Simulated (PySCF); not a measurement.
# C3H3EuO2 (Eu(mal)+): the cost of one run

Program: PySCF 2.14.0. Level of theory: PBE0, Eu lcecp-0-SVP with ECP53, O def2-SVP, C def2-SVP, H def2-SVP; scalar-relativistic core potentials, no spin–orbit coupling. These are calculated values, not measurements.

1 further run of the same task is left out (for a known fault of the program).

## Step 1: The system as given

9 atoms, charge 1, spin multiplicity 1.

Bond lengths: Eu1–O2 2.645 Å, Eu1–O3 2.645 Å, O2–C4 1.270 Å, O3–C5 1.270 Å, C4–C6 1.405 Å, C4–H7 1.107 Å, C5–C6 1.405 Å, C5–H8 1.107 Å, C6–H9 1.080 Å. Angles: O2–Eu1–O3 63.9°, Eu1–O2–C4 140.8°, Eu1–O3–C5 140.8°, O2–C4–C6 125.3°, O2–C4–H7 115.6°, C6–C4–H7 119.1°, O3–C5–C6 125.3°, O3–C5–H8 115.6°, C6–C5–H8 119.1°, C4–C6–C5 124.0°, C4–C6–H9 118.0°, C5–C6–H9 118.0°.

Geometry (Å):

```xyz
9

Eu    0.0000    0.0000    0.0000
O     1.4000    0.0000    2.2441
O    -1.4000    0.0000    2.2441
C     1.2400    0.0000    3.5041
C    -1.2400    0.0000    3.5041
C     0.0000    0.0000    4.1641
H     2.1700    0.0000    4.1041
H    -2.1700    0.0000    4.1041
H     0.0000    0.0000    5.2441
```

Formal oxidation states: Eu +2. Ligands: mal is a β-dialdehyde anion (malondialdehyde). Each metal's 7 4f electrons lie in its core potential, so multiplicities, spins and levels count the valence alone.

## Step 2: SCF at the start, singlet

File run.py (the lines that set the calculation):

```python
mol = gto.M(atom='''
Eu     0.00000     0.00000     0.00000
O      1.40000     0.00000     2.24410
O     -1.40000     0.00000     2.24410
C      1.24000     0.00000     3.50410
C     -1.24000     0.00000     3.50410
C      0.00000     0.00000     4.16410
H      2.17000     0.00000     4.10410
H     -2.17000     0.00000     4.10410
H      0.00000     0.00000     5.24410''',
    basis={'Eu': 'lcecp-0-SVP', 'O': 'def2-SVP', 'C': 'def2-SVP', 'H': 'def2-SVP'},
    ecp={'Eu': 'lcecp-0-SVP'},
    charge=1, spin=0)
mf = dft.RKS(mol, xc='PBE0')
mf.grids.atom_grid = (50, 194)  # f atoms: unpruned, at least (60, 302)
mf = mf.density_fit()  # fitting sets: Eu AutoAux, O def2-universal-JKFIT, C def2-universal-JKFIT, H def2-universal-JKFIT
mf.conv_tol = 1e-08; mf.max_cycle = 55
mf.kernel(dm0)  # dm0: free metal ions and neutral atoms
```

On the command line:

```bash
$ OMP_NUM_THREADS=2 python run.py
```

**Question.** How long does this run take on 2 threads of Arm Neoverse V1, shared host, and how much memory does it need?

About 4.3 s, with a peak of 0.68 GiB.
